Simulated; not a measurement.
# Ca2SnN: one candidate of a structure search, part 2 of 3

The task: take a trial cell of Ca2SnN to zero force and stress.

DFT PBE, scalar-relativistic, plane waves, PAW.

## Step 4: Full relaxation

The end of the coarse run is made exact in the group found at a tolerance of 0.06 Å and reduced to its primitive cell.

File input.yaml:

```yaml
crystal:
  lattice:
    - [5.9946952241, 0.0, 0.0]
    - [-2.9973476121, 5.191558352, 0.0]
    - [0.0, 0.0, 4.2190169651]
  atoms:
    - { symbol: Ca, position: [0.3333333333, 0.6666666667, 0.0] }
    - { symbol: Ca, position: [0.6666666667, 0.3333333333, 0.0] }
    - { symbol: Sn, position: [0.0, 0.0, 0.0] }
    - { symbol: "N", position: [0.0, 0.0, 0.5] }
basis:
  ecutwfc: 420
kpoints:
  mp_grid: { grid: [12, 12, 12] }
hamiltonian:
  xc: pbe
scf:
  occupations: { method: gaussian, width: 0.1 }
output:
  forces: true
  stress: true
  eigenvalues: true
  write_density: true
  write_potential: true
  elf: true
  volumetric_format: npy
relax:
  adjacent_minimum: "off"
  f_tol: 0.01
  max_steps: 80
  cell: { stress_tol: 0.05 }
```

The run is started by

```
$ dft run input.yaml --threads 1 --pin off --max-ram 2560MiB --backend cpu --events-out ev --progress --plain --runs-dir out
```

Output:

```text
Warning: RAYON_NUM_THREADS=1 ignored (pool sized by the plan → 1); use --threads N
Engine: dft, x86_64-unknown-linux-gnu
Pseudopotentials: kind: paw
Pseudopotential: Ca, paw, valence charge 10, recommended cutoff 420 eV (normal), Ca.paw
Pseudopotential: Sn, paw, valence charge 14, recommended cutoff 420 eV (normal), Sn.paw
Pseudopotential: N, paw, valence charge 5, recommended cutoff 420 eV (normal), N.paw
Functional definition: PBE
  parameter kappa = 0.804
  parameter beta = 0.06672455060314922
  exchange = pbe_x(kappa = kappa, mu = beta*pi^2/3)
  correlation = pbe_c(beta = beta)
Crystal: 4 atoms, lattice volume = 131.303 Å³
Basis set: ecut = 420 eV, 2565 PW (Γ), exchange–correlation on 90×90×60 points (8 copies of the dense FFT grid, shifted against one another)
Bands: 24, of which v1, the nominal top of the filled ones, is band 20 counted from 1 (19 counted from 0)
Symmetry: 24 space group operations
Space group: P6/mmm (ITA 191), of the structure as read, at distance tolerance 5.1e-5 Å
k-points: 133 of 1728
Non-local potential: Ca, projectors of the file, l = 0: 3, l = 1: 2, l = 2: 2
Non-local potential: Sn, projectors of the file, l = 0: 2, l = 1: 2, l = 2: 2, l = 3: 2
Non-local potential: N, projectors of the file, l = 0: 2, l = 1: 2, l = 2: 1
PAW form: soft (Blöchl's): semilocal exchange-correlation on the pseudo side does not see the compensation charge
PAW one-centre angular grid: Ca, 110 points (default); XC on 64 Gauss nodes
PAW one-centre angular grid: Sn, 590 points (default); XC on 64 Gauss nodes
PAW one-centre angular grid: N, 110 points (default); XC on 64 Gauss nodes
Initial density: superposition of atomic densities (neutral atoms: chi_scale 0, normalization atom), corrected by the library's trained network
Initial wavefunctions: pseudopotential atomic-orbital guess
Functional: x = pbe(κ = 0.804, μ = 0.2195149727645171), c = pbe(β = 0.06672455060314922)
SCF iter   1: F=—  HF=-10038.981427 eV  |F-HF|=—  |Δ(HF+E_count)|=         —  Δρ=4.78e-3  dr2=1.55e-2  ethr=1.77e-3  ⟨swp⟩=8.4  Hψ=17403  notcnv=0
preconditioner: auto → Kerker (q_TF=auto, 2.229 Å⁻¹)  [metal: Δε(μ)=0.003 eV  Ē_g=3.544 eV  σ=0.100 eV  W_gap=0.02  n_scr=26 (ndim 8)  ℏωp=10.7 eV  f_vac=0.000  D(μ)=3.77/eV (n_scr^D=26)]
SCF iter   2: F=—  HF=-10038.980861 eV  |F-HF|=—  |Δ(HF+E_count)|=   5.66e-4  Δρ=2.30e-3  dr2=6.99e-3  ethr=3.96e-5  ⟨swp⟩=1.8  Hψ=4620  notcnv=0
SCF iter   3: F=—  HF=-10038.980388 eV  |F-HF|=—  |Δ(HF+E_count)|=   4.73e-4  Δρ=5.98e-4  dr2=6.53e-4  ethr=1.79e-5  ⟨swp⟩=2.0  Hψ=3787  notcnv=0
SCF iter   4: F=—  HF=-10038.980425 eV  |F-HF|=—  |Δ(HF+E_count)|=   3.75e-5  Δρ=1.97e-4  dr2=1.09e-4  ethr=1.67e-6  ⟨swp⟩=2.0  Hψ=4022  notcnv=0
SCF iter   5: F=—  HF=-10038.980439 eV  |F-HF|=—  |Δ(HF+E_count)|=   1.36e-5  Δρ=5.11e-5  dr2=9.34e-6  ethr=2.81e-7  ⟨swp⟩=2.0  Hψ=3907  notcnv=0
SCF iter   6: F=—  HF=-10038.980432 eV  |F-HF|=—  |Δ(HF+E_count)|=   6.70e-6  Δρ=1.68e-5  dr2=8.06e-7  ethr=2.39e-8  ⟨swp⟩=2.9  Hψ=4852  notcnv=0
SCF iter   7: F=—  HF=-10038.980432 eV  |F-HF|=—  |Δ(HF+E_count)|=   6.01e-8  Δρ=6.36e-6  dr2=1.19e-7  ethr=2.07e-9  ⟨swp⟩=2.0  Hψ=4727  notcnv=0
SCF iter   8: F=-10038.980432 eV  HF=-10038.980432 eV  |F-HF|=3.77e-9  |Δ(HF+E_count)|=   1.11e-8  Δρ=1.61e-6  dr2=6.47e-9  ethr=2.56e-10  ⟨swp⟩=11.4  Hψ=22881  notcnv=0
SCF 1 converged in 8 iterations: F = -10038.980432 eV  dr2 = 6.47e-9
relax step   1: F+E_penalty+E_count = -10038.98043194 eV  Δ(F+E_penalty+E_count) = +0.000e0 eV  max|allowed force component| = 1.446e-18 eV/Å  Δτ_max = 0.0000 Å  P = -0.268 GPa  Ω = 131.303 Å³  (8 SCF iters, dr2 threshold 1.00e-7 eV, accepted)
Crystal: 4 atoms, lattice volume = 130.328 Å³
Basis set: ecut = 420 eV, 2547 PW (Γ), exchange–correlation on 90×90×60 points (8 copies of the dense FFT grid, shifted against one another)
Initial density: handed on by an earlier stage of this run
Initial wavefunctions: those handed on with the density
iter 1 solved again at ethr=4.45e-6 eV; its pass at ethr=3.10e-3 eV (dr2=1.74e-3 eV) is discarded
SCF iter   1: F=—  HF=-10038.982452 eV  |F-HF|=—  |Δ(HF+E_count)|=         —  Δρ=7.47e-4  dr2=1.79e-3  ethr=4.45e-6  ⟨swp⟩=2.3  Hψ=18557  notcnv=0
preconditioner: auto → Kerker (q_TF=auto, 2.231 Å⁻¹)  [metal: Δε(μ)=0.000 eV  Ē_g=3.573 eV  σ=0.100 eV  W_gap=0.00  n_scr=26 (ndim 8)  ℏωp=10.8 eV  f_vac=0.000  D(μ)=3.79/eV (n_scr^D=26)]
SCF iter   2: F=—  HF=-10038.982269 eV  |F-HF|=—  |Δ(HF+E_count)|=   1.83e-4  Δρ=2.80e-4  dr2=3.13e-4  ethr=4.45e-6  ⟨swp⟩=1.4  Hψ=3246  notcnv=0
SCF iter   3: F=—  HF=-10038.982214 eV  |F-HF|=—  |Δ(HF+E_count)|=   5.48e-5  Δρ=1.00e-4  dr2=3.71e-5  ethr=8.04e-7  ⟨swp⟩=1.7  Hψ=3359  notcnv=0
SCF iter   4: F=—  HF=-10038.982203 eV  |F-HF|=—  |Δ(HF+E_count)|=   1.16e-5  Δρ=3.52e-5  dr2=4.37e-6  ethr=9.52e-8  ⟨swp⟩=2.0  Hψ=3638  notcnv=0
iter 5 did not close the SCF: its close was put off for the readings that it lacked (scf_convergence_deferred on its scf_iter line)
SCF iter   5: F=-10038.982202 eV  HF=-10038.982203 eV  |F-HF|=4.25e-8  |Δ(HF+E_count)|=   2.12e-7  Δρ=1.07e-5  dr2=2.16e-7  ethr=1.12e-8  ⟨swp⟩=2.4  Hψ=4576  notcnv=0
SCF iter   6: F=-10038.982203 eV  HF=-10038.982203 eV  |F-HF|=1.29e-8  |Δ(HF+E_count)|=   2.26e-8  Δρ=3.69e-6  dr2=2.13e-8  ethr=5.54e-10  ⟨swp⟩=8.1  Hψ=21851  notcnv=0
SCF 2 converged in 6 iterations: F = -10038.982203 eV  dr2 = 2.13e-8
relax step   2: F+E_penalty+E_count = -10038.98220256 eV  Δ(F+E_penalty+E_count) = -1.771e-3 eV  max|allowed force component| = 3.325e-18 eV/Å  Δτ_max = 0.0000 Å  P = -0.080 GPa  Ω = 130.328 Å³  energy of the carried Pulay correction = +5.207e-4 eV  (6 SCF iters, dr2 threshold 2.28e-7 eV, accepted)
Crystal: 4 atoms, lattice volume = 129.517 Å³
Basis set: ecut = 420 eV, 2475 PW (Γ), exchange–correlation on 90×90×60 points (8 copies of the dense FFT grid, shifted against one another)
iter 1 solved again at ethr=5.79e-6 eV; its pass at ethr=3.10e-3 eV (dr2=2.26e-3 eV) is discarded
SCF iter   1: F=—  HF=-10038.983465 eV  |F-HF|=—  |Δ(HF+E_count)|=         —  Δρ=9.28e-4  dr2=2.29e-3  ethr=5.79e-6  ⟨swp⟩=2.1  Hψ=18649  notcnv=0
preconditioner: auto → Kerker (q_TF=auto, 2.234 Å⁻¹)  [metal: Δε(μ)=0.007 eV  Ē_g=3.587 eV  σ=0.100 eV  W_gap=0.04  n_scr=26 (ndim 8)  ℏωp=10.8 eV  f_vac=0.000  D(μ)=3.77/eV (n_scr^D=26)]
SCF iter   2: F=—  HF=-10038.983241 eV  |F-HF|=—  |Δ(HF+E_count)|=   2.24e-4  Δρ=3.55e-4  dr2=4.23e-4  ethr=5.79e-6  ⟨swp⟩=1.2  Hψ=3227  notcnv=0
SCF iter   3: F=—  HF=-10038.983169 eV  |F-HF|=—  |Δ(HF+E_count)|=   7.20e-5  Δρ=1.12e-4  dr2=5.44e-5  ethr=1.08e-6  ⟨swp⟩=1.4  Hψ=3255  notcnv=0
SCF iter   4: F=—  HF=-10038.983153 eV  |F-HF|=—  |Δ(HF+E_count)|=   1.62e-5  Δρ=4.48e-5  dr2=5.96e-6  ethr=1.39e-7  ⟨swp⟩=2.0  Hψ=3842  notcnv=0
SCF iter   5: F=—  HF=-10038.983153 eV  |F-HF|=—  |Δ(HF+E_count)|=   1.43e-7  Δρ=1.19e-5  dr2=2.61e-7  ethr=1.53e-8  ⟨swp⟩=2.3  Hψ=4222  notcnv=0
SCF iter   6: F=-10038.983153 eV  HF=-10038.983153 eV  |F-HF|=7.68e-10  |Δ(HF+E_count)|=   5.53e-8  Δρ=4.10e-6  dr2=3.27e-8  ethr=1.43e-10  ⟨swp⟩=11.4  Hψ=22871  notcnv=0
SCF 3 converged in 6 iterations: F = -10038.983153 eV  dr2 = 3.27e-8
relax step   3: F+E_penalty+E_count = -10038.98315258 eV  Δ(F+E_penalty+E_count) = -9.500e-4 eV  max|allowed force component| = 5.060e-18 eV/Å  Δτ_max = 0.0000 Å  P = +0.044 GPa  Ω = 129.517 Å³  energy of the carried Pulay correction = +9.538e-4 eV  (6 SCF iters, dr2 threshold 5.56e-8 eV, accepted)
Crystal: 4 atoms, lattice volume = 129.373 Å³
Basis set: ecut = 420 eV, 2487 PW (Γ), exchange–correlation on 90×90×60 points (8 copies of the dense FFT grid, shifted against one another)
iter 1 solved again at ethr=3.14e-6 eV; its pass at ethr=3.10e-3 eV (dr2=1.22e-3 eV) is discarded
SCF iter   1: F=—  HF=-10038.983669 eV  |F-HF|=—  |Δ(HF+E_count)|=         —  Δρ=7.46e-4  dr2=1.25e-3  ethr=3.14e-6  ⟨swp⟩=2.0  Hψ=18659  notcnv=0
preconditioner: auto → Kerker (q_TF=auto, 2.234 Å⁻¹)  [metal: Δε(μ)=0.013 eV  Ē_g=3.592 eV  σ=0.100 eV  W_gap=0.07  n_scr=26 (ndim 8)  ℏωp=10.8 eV  f_vac=0.000  D(μ)=3.72/eV (n_scr^D=26)]
SCF iter   2: F=—  HF=-10038.983526 eV  |F-HF|=—  |Δ(HF+E_count)|=   1.43e-4  Δρ=3.25e-4  dr2=3.20e-4  ethr=3.14e-6  ⟨swp⟩=1.1  Hψ=3204  notcnv=0
SCF iter   3: F=—  HF=-10038.983457 eV  |F-HF|=—  |Δ(HF+E_count)|=   6.95e-5  Δρ=8.78e-5  dr2=3.36e-5  ethr=8.21e-7  ⟨swp⟩=1.8  Hψ=3494  notcnv=0
SCF iter   4: F=—  HF=-10038.983443 eV  |F-HF|=—  |Δ(HF+E_count)|=   1.31e-5  Δρ=2.76e-5  dr2=2.08e-6  ethr=8.61e-8  ⟨swp⟩=2.0  Hψ=3894  notcnv=0
SCF iter   5: F=—  HF=-10038.983444 eV  |F-HF|=—  |Δ(HF+E_count)|=   1.27e-7  Δρ=8.23e-6  dr2=1.62e-7  ethr=5.33e-9  ⟨swp⟩=2.9  Hψ=5522  notcnv=0
SCF iter   6: F=-10038.983444 eV  HF=-10038.983444 eV  |F-HF|=5.58e-9  |Δ(HF+E_count)|=   3.58e-8  Δρ=2.26e-6  dr2=1.18e-8  ethr=1.94e-10  ⟨swp⟩=10.6  Hψ=21465  notcnv=0
SCF 4 converged in 6 iterations: F = -10038.983444 eV  dr2 = 1.18e-8
relax step   4: F+E_penalty+E_count = -10038.98344361 eV  Δ(F+E_penalty+E_count) = -2.910e-4 eV  max|allowed force component| = 4.770e-18 eV/Å  Δτ_max = 0.0000 Å  P = -0.003 GPa  Ω = 129.373 Å³  energy of the carried Pulay correction = +1.026e-3 eV  (6 SCF iters, dr2 threshold 7.57e-8 eV, accepted)
Basis set: ecut = 420 eV, 2487 PW (Γ), exchange–correlation on 80×80×60 points (8 copies of the dense FFT grid, shifted against one another)
Initial wavefunctions: pseudopotential atomic-orbital guess (no wavefunctions were taken with the density)
iter 1 solved again at ethr=8.21e-7 eV; its pass at ethr=3.10e-3 eV (dr2=3.20e-4 eV) is discarded
SCF iter   1: F=—  HF=-10038.982515 eV  |F-HF|=—  |Δ(HF+E_count)|=         —  Δρ=3.77e-5  dr2=5.73e-7  ethr=8.21e-7  ⟨swp⟩=3.3  Hψ=25970  notcnv=0
eigensolver tolerance schedule: the retry pair's looser diagonalisation over-reported the residual by 557.38 of it (diagonalisation noise at 0.17 of the residual, at the tolerance the schedule requests for it); recorded, not acted on — ethr = c·dr2/N_el stays at c = 1.0e-1
preconditioner: auto → Kerker (q_TF=auto, 2.234 Å⁻¹)  [metal: Δε(μ)=0.006 eV  Ē_g=3.591 eV  σ=0.100 eV  W_gap=0.03  n_scr=26 (ndim 8)  ℏωp=10.8 eV  f_vac=0.000  D(μ)=3.70/eV (n_scr^D=26)]
SCF iter   2: F=—  HF=-10038.982511 eV  |F-HF|=—  |Δ(HF+E_count)|=   3.46e-6  Δρ=1.86e-5  dr2=1.02e-7  ethr=1.47e-9  ⟨swp⟩=2.5  Hψ=5701  notcnv=0
SCF iter   3: F=—  HF=-10038.982511 eV  |F-HF|=—  |Δ(HF+E_count)|=   3.57e-7  Δρ=2.32e-6  dr2=2.79e-9  ethr=2.63e-10  ⟨swp⟩=2.0  Hψ=4061  notcnv=0
SCF iter   4: F=—  HF=-10038.982511 eV  |F-HF|=—  |Δ(HF+E_count)|=   5.85e-9  Δρ=4.45e-7  dr2=3.84e-10  ethr=7.16e-12  ⟨swp⟩=2.0  Hψ=4094  notcnv=0
SCF iter   5: F=—  HF=-10038.982511 eV  |F-HF|=—  |Δ(HF+E_count)|=  2.18e-11  Δρ=1.86e-7  dr2=1.04e-10  ethr=1.00e-12  ⟨swp⟩=2.3  Hψ=4363  notcnv=0
SCF iter   6: F=-10038.982511 eV  HF=-10038.982511 eV  |F-HF|=0.00e0  |Δ(HF+E_count)|=  1.09e-11  Δρ=7.06e-8  dr2=8.88e-12  ethr=1.00e-12  ⟨swp⟩=6.7  Hψ=15053  notcnv=0
SCF 5 converged in 6 iterations: F = -10038.982511 eV  dr2 = 8.88e-12
relax step   5: F+E_penalty+E_count = -10038.98251142 eV  Δ(F+E_penalty+E_count) = +9.322e-4 eV  max|allowed force component| = 2.602e-18 eV/Å  Δτ_max = 0.0000 Å  P = -0.012 GPa  Ω = 129.373 Å³  stress off target by 1.82e-2 GPa  SCF on the basis re-selected at this cell (its energy is not comparable with the rows above)  (6 SCF iters)
basis re-selected at this cell: Δ(F+E_penalty+E_count) = +9.322e-4 eV, ΔP = -0.009 GPa vs the last step (what re-selecting the basis moved, of the pressure what is left beyond the Pulay correction that the steps carried, after the strain that the cell walked since its last selection, with what the two solves' SCF thresholds leave and, on support functions, any second-order correction that the steps lacked; it is no measure of the basis error at this ecutwfc). The dense FFT grid was sized anew with the basis: this SCF ran on 40×40×30 points, the steps before it on 45×45×30, so part of this shift can come from that change (see relax.cell in the input reference). This SCF's stress stands 1.82e-2 GPa from its target on what of the cell is left free (relax.cell.stress_tol is 5.00e-2 GPa) and its largest allowed force component is 2.60e-18 eV/Å (relax.f_tol is 1.00e-2 eV/Å): within both
SCF converged after 6 iterations
Free energy (F): -10038.982511 eV
Harris-Foulkes:  -10038.982511 eV  (|F-HF|=0.00e0)
Internal energy: -10038.963997 eV  (E = F + TS)
E sigma→0 (E₀):  -10038.973254 eV
Entropy (-TS):   -0.018514 eV (-4.629 meV/atom)
Fermi energy:    5.616897 eV
--- Per-component energies (eV) ---
  E_band       = -496.479120
  E_kinetic    = 862.817335
  E_local      = -3353.943746  (includes V_loc(G=0)·N_el)
  E_nonlocal   = 142.968721
  E_hartree    = 1433.201041
  E_xc         = -711.844684
  E_vxc        = -507.978346  (∫ρ·V_xc dr)
  E_paw        = -5981.996438  (= ΣΔE_a)
  E_vpaw       = -506.745108  (= ΣTr[D̂ρ^β])
  E_aug_tail   = 0.000072  (compensation charges beyond the density's cutoff)
  E_ewald      = -2430.166298
  E_smearing   = -0.018514  (= −TS)
  E_closure    = 0.000000  (closes the sum)
  Σ components = -10038.982511   (vs F -10038.982511, Δ=0.00e0)
--- Forces (eV/Å), atoms counted from 1 ---
  atom   1  Ca     0.00000000    -0.00000000     0.00000000
  atom   2  Ca    -0.00000000     0.00000000     0.00000000
  atom   3  Sn     0.00000000    -0.00000000     0.00000000
  atom   4  N      0.00000000     0.00000000     0.00000000
  max |Σ_I F_I| component: 1.16e-18 eV/Å
--- Stress (GPa, compression-positive) ---
       -0.018226       0.000000      -0.000000
        0.000000      -0.018226       0.000000
       -0.000000       0.000000       0.000409
  P = ⅓ Tr σ = -0.0120 GPa (-0.120 kbar)
--- Band table (eV; the first three rows and the last of 133) ---
  k-point 0: bands = ["-36.7768", "-36.7413", "-17.8216", "-17.8216", "-17.8112", "-17.7730", "-17.6494", "-17.6494", "-15.5314", "-15.3553", "-15.3553", "-15.2554", "-15.2554", "-7.7099", "0.7408", "1.2540", "2.6616", "2.6616", "4.6719", "6.5598", "6.5598", "6.5686", "6.5686", "6.9830"]
  k-point 1: bands = ["-36.7767", "-36.7412", "-17.8214", "-17.8214", "-17.8133", "-17.7748", "-17.6493", "-17.6493", "-15.5233", "-15.3553", "-15.3553", "-15.2562", "-15.2562", "-7.7071", "0.0551", "1.9444", "2.7137", "2.7137", "4.8240", "6.4814", "6.4814", "6.5713", "6.5713", "7.0699"]
  k-point 2: bands = ["-36.7765", "-36.7410", "-17.8208", "-17.8208", "-17.8191", "-17.7797", "-17.6489", "-17.6489", "-15.5011", "-15.3552", "-15.3552", "-15.2584", "-15.2584", "-7.6993", "-0.7539", "2.7533", "2.8685", "2.8685", "5.2598", "6.2513", "6.2513", "6.5781", "6.5781", "7.3271"]
  k-point 132: bands = ["-36.7577", "-36.7577", "-17.8401", "-17.8212", "-17.8212", "-17.7328", "-17.7328", "-17.6248", "-15.4058", "-15.3587", "-15.3587", "-15.2674", "-15.2674", "-7.6610", "-2.2360", "3.8237", "3.8237", "4.0648", "4.0648", "6.1008", "6.4628", "6.9547", "6.9547", "7.0201"]
--- Relaxed structure (4 steps of the walk, 4 accepted, 1 SCFs on fresh bases) ---
  F+E_penalty+E_count = -10038.98251142 eV   max|allowed force component| = 2.602e-18 eV/Å   (the final SCF, on the basis selected at the relaxed cell)
  cell:  # Å, volume = 129.3725 Å³
    - [5.944357302756462, 2.8625161257815273e-11, -3.389381523206022e-30]
    - [-2.9721786514030213, 5.147964433344328, -6.095140417471213e-19]
    - [-1.4654505108192018e-34, -4.9533298255433e-19, 4.227675000969657]
  atoms:
    - { symbol: Ca, position: [0.3333333333333334, 0.6666666666666666, 0.0] }
    - { symbol: Ca, position: [0.6666666666666667, 0.3333333333333333, -6.018531076210112e-36] }
    - { symbol: Sn, position: [-6.82415971561687e-36, 3.8643060321763e-37, 0.0] }
    - { symbol: N, position: [0.0, 6.018531076210112e-36, 0.5] }
```

Wall time 83 s (1 thread of AMD EPYC 7B13 (Zen 3), shared host); peak memory 0.7 GiB.

Relaxation path:

```csv
step,E - E(step 1) (eV/cell),largest force component (eV/Å),pressure (GPa),volume (Å³)
1,0.0000,0.0000,-0.27,131.30
2,-0.0018,0.0000,-0.08,130.33
3,-0.0027,0.0000,0.04,129.52
4,-0.0030,0.0000,0.00,129.37
5,-0.0021,0.0000,-0.01,129.37
```

Step 1 is the start. Step 5 repeats the geometry before it on a plane-wave basis chosen anew for that cell, so its energy need not be comparable with the rows above.

|  | before | after | change |
| --- | --- | --- | --- |
| a (Å) | 5.995 | 5.944 | -0.8 % |
| b (Å) | 5.995 | 5.944 | -0.8 % |
| c (Å) | 4.219 | 4.228 | +0.2 % |
| volume (Å³/atom) | 32.83 | 32.34 | -1.5 % |
| shortest distance (Å) | 2.110 | 2.114 | +0.2 % |
| space group (0.01 Å) | P6/mmm | P6/mmm | same |

Forces and stress were held to the start's 24 operations: a distortion of lower symmetry was not tested.

Density in a lattice plane of the grid's cell (edges 5.94 and 5.94 Å, at 1.000 of the third edge), which holds Ca and Sn.

Values in e/Å³, 12 rows by 12 columns:
```
 5.66  1.11  0.22  0.11  0.09  0.11  0.11  0.09  0.11  0.23  0.91  5.18
 0.53  0.22  0.12  0.12  0.38  0.78  0.38  0.12  0.12  0.22  0.53  0.91
 0.16  0.11  0.12  0.94  3.88  3.72  0.77  0.12  0.11  0.16  0.22  0.23
 0.09  0.09  0.38  3.88  6.95  3.88  0.38  0.09  0.09  0.11  0.12  0.11
 0.07  0.11  0.78  3.72  3.88  0.95  0.11  0.07  0.09  0.12  0.12  0.09
 0.07  0.11  0.38  0.77  0.38  0.11  0.07  0.11  0.38  0.77  0.38  0.11
 0.07  0.09  0.12  0.12  0.09  0.07  0.11  0.95  3.88  3.72  0.78  0.11
 0.09  0.11  0.12  0.11  0.09  0.09  0.38  3.88  6.95  3.88  0.38  0.09
 0.16  0.23  0.22  0.16  0.11  0.12  0.77  3.72  3.88  0.94  0.12  0.11
 0.53  0.91  0.53  0.22  0.12  0.12  0.38  0.78  0.38  0.12  0.12  0.22
 5.66  5.18  0.91  0.23  0.11  0.09  0.11  0.11  0.09  0.11  0.22  1.11
16.72  5.66  0.53  0.16  0.09  0.07  0.07  0.07  0.09  0.16  0.53  5.66
```
Columns run along the first of these edges and rows up along the second, over one cell in 12 and 12 even steps from the bottom left corner. Atoms in the plane (fractional): Ca at (0.33, 0.67), Ca at (0.67, 0.33), Sn at (1.00, 0.00).

ELF in the same plane.

Values, 12 rows by 12 columns:
```
0.07 0.29 0.50 0.55 0.19 0.09 0.09 0.18 0.58 0.50 0.31 0.07
0.33 0.50 0.54 0.11 0.39 0.68 0.39 0.11 0.55 0.50 0.34 0.31
0.61 0.55 0.11 0.60 0.85 0.86 0.65 0.12 0.58 0.62 0.50 0.50
0.59 0.19 0.39 0.85 0.75 0.85 0.39 0.19 0.59 0.58 0.55 0.58
0.32 0.09 0.68 0.86 0.85 0.63 0.09 0.28 0.19 0.12 0.11 0.18
0.19 0.09 0.39 0.65 0.39 0.09 0.20 0.09 0.39 0.65 0.39 0.09
0.32 0.18 0.11 0.12 0.19 0.28 0.09 0.63 0.85 0.86 0.68 0.09
0.59 0.58 0.55 0.58 0.59 0.19 0.39 0.85 0.75 0.85 0.39 0.19
0.61 0.50 0.50 0.62 0.58 0.12 0.65 0.86 0.85 0.60 0.11 0.55
0.33 0.31 0.34 0.50 0.55 0.11 0.39 0.68 0.39 0.11 0.54 0.50
0.07 0.07 0.31 0.50 0.58 0.18 0.09 0.09 0.19 0.55 0.50 0.29
0.00 0.07 0.33 0.61 0.59 0.32 0.19 0.32 0.59 0.61 0.33 0.07
```
Columns run along the first of these edges and rows up along the second, over one cell in 12 and 12 even steps from the bottom left corner. Atoms in the plane (fractional): Ca at (0.33, 0.67), Ca at (0.67, 0.33), Sn at (1.00, 0.00).

Both are smooth fields of the valence electrons: close to the nuclei they are not physical.

Outside the cores ELF peaks at 0.84 beside N, off the lines to its neighbours, 0.7 Å from N; 0.66 between the atoms, 1.8 Å from Sn; 0.66 beside Sn, off the lines to its neighbours, 1.7 Å from Sn.

(Continued in part 3 of 3.)
